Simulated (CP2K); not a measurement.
# CH4AlBO (SMILES [BH]1O[CH2][AlH]1): a chain of runs, part 2 of 3

CP2K 2026.2.

## 3. The doublet anion: energy and forces at PM3 (run 2)

Contents of molecule.pdb:

```
HETATM    1 B    MOL A   1       6.880   9.326   6.709  1.00  0.00           B
HETATM    2 O    MOL A   1       7.993  10.020   7.068  1.00  0.00           O
HETATM    3 C    MOL A   1       8.731   9.011   7.756  1.00  0.00           C
HETATM    4 Al   MOL A   1       7.440   7.650   7.511  1.00  0.00          AL
HETATM    5 H    MOL A   1       5.957   9.750   6.105  1.00  0.00           H
HETATM    6 H    MOL A   1       8.910   9.343   8.785  1.00  0.00           H
HETATM    7 H    MOL A   1       9.695   8.874   7.257  1.00  0.00           H
HETATM    8 H    MOL A   1       7.035   6.208   7.745  1.00  0.00           H
END
```

Contents of qs.inp:

```
&GLOBAL
   PROJECT qs
   RUN_TYPE ENERGY_FORCE
   PRINT_LEVEL MEDIUM
&END GLOBAL
&FORCE_EVAL
   METHOD QUICKSTEP
   &DFT
      CHARGE -1
      MULTIPLICITY 2
      UNRESTRICTED_KOHN_SHAM T
      &QS
         METHOD PM3
         EPS_DEFAULT 1.0E-10
         &SE
            &COULOMB
               CUTOFF [angstrom] 50
               RC_RANGE [angstrom] 0
            &END COULOMB
            &EXCHANGE
               CUTOFF [angstrom] 50
               RC_RANGE [angstrom] 0
            &END EXCHANGE
         &END SE
      &END QS
      &POISSON
         PERIODIC NONE
         POISSON_SOLVER ANALYTIC
      &END POISSON
      &SCF
         SCF_GUESS ATOMIC
         EPS_SCF 1.0E-07
         MAX_SCF 150
         ADDED_MOS 2
         &DIAGONALIZATION
            ALGORITHM STANDARD
         &END DIAGONALIZATION
         &MIXING
            METHOD DIRECT_P_MIXING
            ALPHA 0.4
         &END MIXING
      &END SCF
      &PRINT
         &MOMENTS
            PERIODIC F
            REFERENCE COM
            MAX_MOMENT 1
         &END MOMENTS
         &MO ON
            ENERGIES T
            OCCUPATION_NUMBERS T
            NDIGITS 6
            &EACH
               QS_SCF 0
            &END EACH
            ADD_LAST NUMERIC
         &END MO
         &HIRSHFELD OFF
         &END HIRSHFELD
      &END PRINT
   &END DFT
   &SUBSYS
      &CELL
         ABC 15.7 15.8 14.7
         PERIODIC NONE
      &END CELL
      &TOPOLOGY
         COORD_FILE_NAME molecule.pdb
         COORD_FILE_FORMAT PDB
         CONN_FILE_FORMAT OFF
         &CENTER_COORDINATES
         &END CENTER_COORDINATES
      &END TOPOLOGY
   &END SUBSYS
   &PRINT
      &FORCES ON
      &END FORCES
   &END PRINT
&END FORCE_EVAL
```

On the command line:

```
OMP_NUM_THREADS=1 cp2k.psmp -i qs.inp > qs.out 2>&1
```

Output, shortened:

```text
CP2K| version string:                                       CP2K version 2026.2
[...]
 GLOBAL| Method name                                                        CP2K
[...]
 GLOBAL| Run type                                                   ENERGY_FORCE
[...]
                             - Atoms:                                          8
[...]
                             - Spherical basis functions:                     20
[...]
 Number of electrons:                                                         11
[...]
  *** SCF run converged in    43 steps ***
  Core-core repulsion energy [eV]:                           1010.93608470553659
  Core Hamiltonian energy [eV]:                              -921.28081092704679
  Two-electron integral energy [eV]:                        -1345.44762941829913
  Electronic energy [eV]:                                   -1594.00462563619635
  Total energy [eV]:                                         -583.06854093065976
  Atomic reference energy [eV]:                               580.20216353833405
  Heat of formation [kcal/mol]:                               -66.10023819711029
[...]
 ENERGY| Total FORCE_EVAL ( QS ) energy [hartree]            -21.427375542687724
[...]
```

Wall time 0.34 s (1 thread of Arm Neoverse V1, shared host).

(Part 2 of 3 ends here.)
